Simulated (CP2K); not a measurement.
# CH3FSSi (SMILES F[SiH]1CS1) at 3 levels

Aim: a comparison of 3 runs (GFN2-xTB, GFN0-xTB, GFN1-xTB) of CH3FSSi. 

The results are computed with CP2K 2026.2.

2 further runs of the same task are left out: 2 set aside as unsound or not needed.

## (1) The molecule

CH3FSSi: 7 atoms, total charge 0, spin state singlet. As SMILES, `F[SiH]1CS1`. The coordinates come from a GFN2-xTB relaxation.

Bond lengths: F1–Si2 1.606 Å, Si2–C3 1.860 Å, Si2–S4 2.114 Å, C3–S4 1.880 Å, Si2–H5 1.432 Å, C3–H6 1.081 Å, C3–H7 1.079 Å. Some angles: F1–Si2–C3 116.4°, F1–Si2–S4 117.8°, C3–Si2–S4 56.0°, Si2–C3–S4 68.8°, Si2–S4–C3 55.1°, F1–Si2–H5 108.2°, C3–Si2–H5 127.1°, S4–Si2–H5 123.1°, Si2–C3–H6 120.8°, Si2–C3–H7 121.4°.

## (2) Energy and forces at GFN2-xTB (run 1)

File job.inp:

```
&GLOBAL
  PROJECT_NAME job
  RUN_TYPE ENERGY_FORCE
  PRINT_LEVEL MEDIUM
&END GLOBAL

&FORCE_EVAL
  METHOD Quickstep
  &DFT
    &QS
      METHOD XTB
      EPS_DEFAULT 1.0E-10
      &XTB
        GFN_TYPE TBLITE
        &TBLITE
          METHOD GFN2
        &END TBLITE
        CHECK_ATOMIC_CHARGES F
      &END XTB
    &END QS
    &POISSON
      PERIODIC NONE
      POISSON_SOLVER ANALYTIC
    &END POISSON
    &SCF
      SCF_GUESS ATOMIC
      EPS_SCF 1.0E-07
      MAX_SCF 150
      ADDED_MOS 8
      MAX_DIIS 12
      &DIAGONALIZATION
        ALGORITHM STANDARD
      &END DIAGONALIZATION
      &MIXING
        METHOD DIRECT_P_MIXING
        ALPHA 0.4
      &END MIXING
      &SMEAR ON
        METHOD FERMI_DIRAC
        ELECTRONIC_TEMPERATURE [K] 300
      &END SMEAR
    &END SCF
    &PRINT
      &MOMENTS
        PERIODIC F
        REFERENCE COM
        MAX_MOMENT 1
      &END MOMENTS
      &MO ON
        ENERGIES T
        OCCUPATION_NUMBERS T
        NDIGITS 6
        &EACH
          QS_SCF 0
        &END EACH
        ADD_LAST NUMERIC
      &END MO
      &HIRSHFELD OFF
      &END HIRSHFELD
    &END PRINT
  &END DFT
  &SUBSYS
    &CELL
      ABC 18.4 19.4 18.4
      PERIODIC NONE
    &END CELL
    &COORD
      F      0.452710    -1.740460    -1.181830
      Si    -0.182350    -0.885180     0.019460
      C      0.022810     0.961260    -0.079190
      S      1.135390     0.224080     1.245570
      H     -1.309550    -1.603930     0.533620
      H      0.591960     1.412740    -0.879950
      H     -0.710960     1.631490     0.342320
    &END COORD
    &TOPOLOGY
      &CENTER_COORDINATES
      &END CENTER_COORDINATES
    &END TOPOLOGY
  &END SUBSYS
  &PRINT
    &FORCES ON
    &END FORCES
  &END PRINT
&END FORCE_EVAL
```

Started as:

```console
$ OMP_NUM_THREADS=1 cp2k.psmp -i job.inp > job.out 2>&1
```

Standard output:

```text
CP2K| version string:                                       CP2K version 2026.2
[...]
 GLOBAL| Method name                                                        CP2K
[...]
 GLOBAL| Run type                                                   ENERGY_FORCE
[...]
                             - Atoms:                                          7
[...]
                             - Spherical basis functions:                     29
[...]
 Number of electrons:                                                         24
[...]
  *** SCF run converged in    22 steps ***
[...]
  Fermi energy:                                                -0.26741836119262
[...]
 TB_DIPOLE| Moment [Debye]         -2.36936755      -0.18559021      -0.43384790
 TB_DIPOLE| Derivative [a.u.]       0.00000000       0.00000000       0.00000000
[...]
 ENERGY| Total FORCE_EVAL ( QS ) energy [hartree]            -13.414039868174477
 FORCES| Atomic forces [hartree/bohr]
 FORCES|   Atom     x               y               z               |f|
 FORCES|      1 -2.90820087E-05  5.08535745E-06 -2.06065792E-05   3.60035442E-05
 FORCES|      2  6.13528184E-05 -3.95936005E-04 -1.23285056E-04   4.19200064E-04
 FORCES|      3  3.64293449E-04  3.10588119E-04  1.86848083E-04   5.13893863E-04
 FORCES|      4 -7.32110508E-05  8.65352123E-05 -6.40734212E-05   1.30206007E-04
 FORCES|      5 -1.17094352E-04 -6.12521206E-05  8.29387151E-05   1.56018396E-04
 FORCES|      6 -7.80840741E-05 -1.72662876E-05 -1.63645372E-06   7.99870321E-05
 FORCES|      7 -1.28174782E-04  7.22457250E-05 -6.01852886E-05   1.58966942E-04
 FORCES| Sum     8.15862135E-17  5.72458747E-17 -1.18815006E-16
 FORCES| Total atomic force                                       1.55081933E-16
[...]
```

It took 1.1 s on 1 thread of AMD EPYC 7R43 (Zen 3), shared host; peak memory 0.18 GiB.

## (3) A single-point energy at GFN0-xTB (run 2)

File job.inp:

```
&GLOBAL
 PROJECT job
 RUN_TYPE ENERGY
 PRINT_LEVEL MEDIUM
&END GLOBAL

&FORCE_EVAL
 METHOD QUICKSTEP
 &DFT
  &QS
   METHOD XTB
   EPS_DEFAULT 1.0E-10
   &XTB
    GFN_TYPE 0
    CHECK_ATOMIC_CHARGES F
   &END XTB
  &END QS
  # isolated system
  &POISSON
   PERIODIC NONE
   POISSON_SOLVER ANALYTIC
  &END POISSON
  &SCF
   SCF_GUESS ATOMIC
   EPS_SCF 1.0E-07
   MAX_SCF 150
   ADDED_MOS 4
   &DIAGONALIZATION
    ALGORITHM STANDARD
   &END DIAGONALIZATION
   &MIXING
    METHOD DIRECT_P_MIXING
    ALPHA 0.4
   &END MIXING
  &END SCF
  # extra output
  &PRINT
   &MOMENTS
    PERIODIC F
    REFERENCE COM
    MAX_MOMENT 1
   &END MOMENTS
   &MO ON
    ENERGIES T
    OCCUPATION_NUMBERS T
    NDIGITS 6
    &EACH
     QS_SCF 0
    &END EACH
    ADD_LAST NUMERIC
   &END MO
   &HIRSHFELD OFF
   &END HIRSHFELD
  &END PRINT
 &END DFT
 # structure
 &SUBSYS
  &CELL
   ABC 14.4 15.4 14.4
   PERIODIC NONE
  &END CELL
  &COORD
   F      0.452710    -1.740460    -1.181830
   Si    -0.182350    -0.885180     0.019460
   C      0.022810     0.961260    -0.079190
   S      1.135390     0.224080     1.245570
   H     -1.309550    -1.603930     0.533620
   H      0.591960     1.412740    -0.879950
   H     -0.710960     1.631490     0.342320
  &END COORD
  &TOPOLOGY
   &CENTER_COORDINATES
   &END CENTER_COORDINATES
  &END TOPOLOGY
 &END SUBSYS
&END FORCE_EVAL
```

Started as:

```console
$ OMP_NUM_THREADS=1 cp2k.psmp -i job.inp > job.out 2>&1
```

Standard output:

```text
CP2K| version string:                                       CP2K version 2026.2
[...]
 GLOBAL| Method name                                                        CP2K
[...]
 GLOBAL| Run type                                                         ENERGY
[...]
                             - Atoms:                                          7
[...]
                             - Spherical basis functions:                     32
[...]
 Number of electrons:                                                         24
[...]
 TB_DIPOLE| Moment [Debye]         -3.16800629      -1.62450890      -1.45812575
 TB_DIPOLE| Derivative [a.u.]       0.00000000       0.00000000       0.00000000
[...]
 ENERGY| Total FORCE_EVAL ( QS ) energy [hartree]            -12.719308276496115
[...]
```

It took 1.1 s on 1 thread of AMD EPYC 7R43 (Zen 3), shared host; peak memory 0.18 GiB.

## (4) Energy and gradient at GFN1-xTB (run 3)

File gas.inp:

```
&global
    project gas
    run_type ENERGY_FORCE
    print_level MEDIUM
&end global
&force_eval
    method QS
    &dft
        &qs
            method XTB
            eps_default 1.0E-10
            &xtb
                gfn_type TBLITE
                &tblite
                    method GFN1
                &end tblite
                check_atomic_charges F
            &end xtb
        &end qs
        &poisson
            periodic NONE
            poisson_solver ANALYTIC
        &end poisson
        &scf
            scf_guess ATOMIC
            eps_scf 1.0E-07
            max_scf 150
            added_mos 8
            eps_diis 0.5
            &diagonalization
                algorithm STANDARD
            &end diagonalization
            &mixing
                method DIRECT_P_MIXING
                alpha 0.4
            &end mixing
            &smear ON
                method FERMI_DIRAC
                electronic_temperature [K] 300
            &end smear
        &end scf
        &print
            &moments
                periodic F
                reference COM
                max_moment 1
            &end moments
            &mo ON
                energies T
                occupation_numbers T
                ndigits 6
                &each
                    qs_scf 0
                &end each
                add_last NUMERIC
            &end mo
            &hirshfeld OFF
            &end hirshfeld
        &end print
    &end dft
    &subsys
        &cell
            abc 14.4 15.4 14.4
            periodic NONE
        &end cell
        &coord
            F      0.452710    -1.740460    -1.181830
            Si    -0.182350    -0.885180     0.019460
            C      0.022810     0.961260    -0.079190
            S      1.135390     0.224080     1.245570
            H     -1.309550    -1.603930     0.533620
            H      0.591960     1.412740    -0.879950
            H     -0.710960     1.631490     0.342320
        &end coord
        &topology
            &center_coordinates
            &end center_coordinates
        &end topology
    &end subsys
    &print
        &forces ON
        &end forces
    &end print
&end force_eval
```

Started as:

```console
$ OMP_NUM_THREADS=1 cp2k.psmp -i gas.inp > gas.out 2>&1
```

Standard output:

```text
CP2K| version string:                                       CP2K version 2026.2
[...]
 GLOBAL| Method name                                                        CP2K
[...]
 GLOBAL| Run type                                                   ENERGY_FORCE
[...]
                             - Atoms:                                          7
[...]
                             - Spherical basis functions:                     32
[...]
 Number of electrons:                                                         24
[...]
  *** SCF run converged in    16 steps ***
[...]
  Fermi energy:                                                -0.23533591595579
[...]
 TB_DIPOLE| Moment [Debye]         -1.58020212       0.31239723       0.29122726
 TB_DIPOLE| Derivative [a.u.]       0.00000000       0.00000000       0.00000000
[...]
 ENERGY| Total FORCE_EVAL ( QS ) energy [hartree]            -14.499431077643271
 FORCES| Atomic forces [hartree/bohr]
 FORCES|   Atom     x               y               z               |f|
 FORCES|      1 -6.67532204E-03  3.91877561E-03  8.15282301E-03   1.12421194E-02
 FORCES|      2  2.27844456E-02  5.14186670E-03  7.25348560E-03   2.44577760E-02
 FORCES|      3 -1.50688144E-02 -5.22098359E-03 -1.32306181E-02   2.07214163E-02
 FORCES|      4 -3.97985437E-03 -1.85676089E-02  4.57553542E-04   1.89948598E-02
 FORCES|      5  9.78030044E-04 -3.23235814E-05 -2.25979259E-03   2.46256982E-03
 FORCES|      6  1.29962363E-03  6.32111108E-03 -1.25660710E-03   6.57453636E-03
 FORCES|      7  6.61891503E-04  8.43916271E-03  8.83155663E-04   8.51102411E-03
 FORCES| Sum    -3.53449908E-17  7.80625564E-17 -1.33248447E-16
 FORCES| Total atomic force                                       1.58424050E-16
[...]
```

It took 1.2 s on 1 thread of AMD EPYC 7R43 (Zen 3), shared host; peak memory 0.19 GiB.

## (5) All runs side by side

```
run     level      task                cell  energy (Eh)  dipole moment (D)  HOMO energy (eV)  LUMO energy (eV)  wall time
  1  GFN2-xTB  gradient  (18.4, 19.4, 18.4)   -13.414040               2.42            -10.23             -6.38      1.1 s
  2  GFN0-xTB    energy  (14.4, 15.4, 14.4)   -12.719308               3.85            -10.97             -7.07      1.1 s
  3  GFN1-xTB  gradient  (14.4, 15.4, 14.4)   -14.499431               1.64            -10.99             -5.51      1.2 s
```

## (6) What came out

| quantity | value |
| --- | --- |
| run 3: total energy | -14.49943 Eh |
| run 3: dipole moment (from atomic charges alone) | 1.64 D |
| run 3: HOMO energy | -10.99 eV |
| run 3: LUMO energy | -5.51 eV |
| run 3: HOMO–LUMO gap | 5.49 eV |
| run 3: largest force on an atom | 1.258 eV/Å |

**Reading.** The dipole moment (its size) runs from 1.64 D (GFN1-xTB) to 3.85 D (GFN0-xTB). The HOMO–LUMO gap runs from 3.85 eV (GFN2-xTB) to 5.49 eV (GFN1-xTB). Force-field and semi-empirical energies have zeros of their own, so their totals don't compare. All runs together took 3.4 s, the longest 1.2 s.
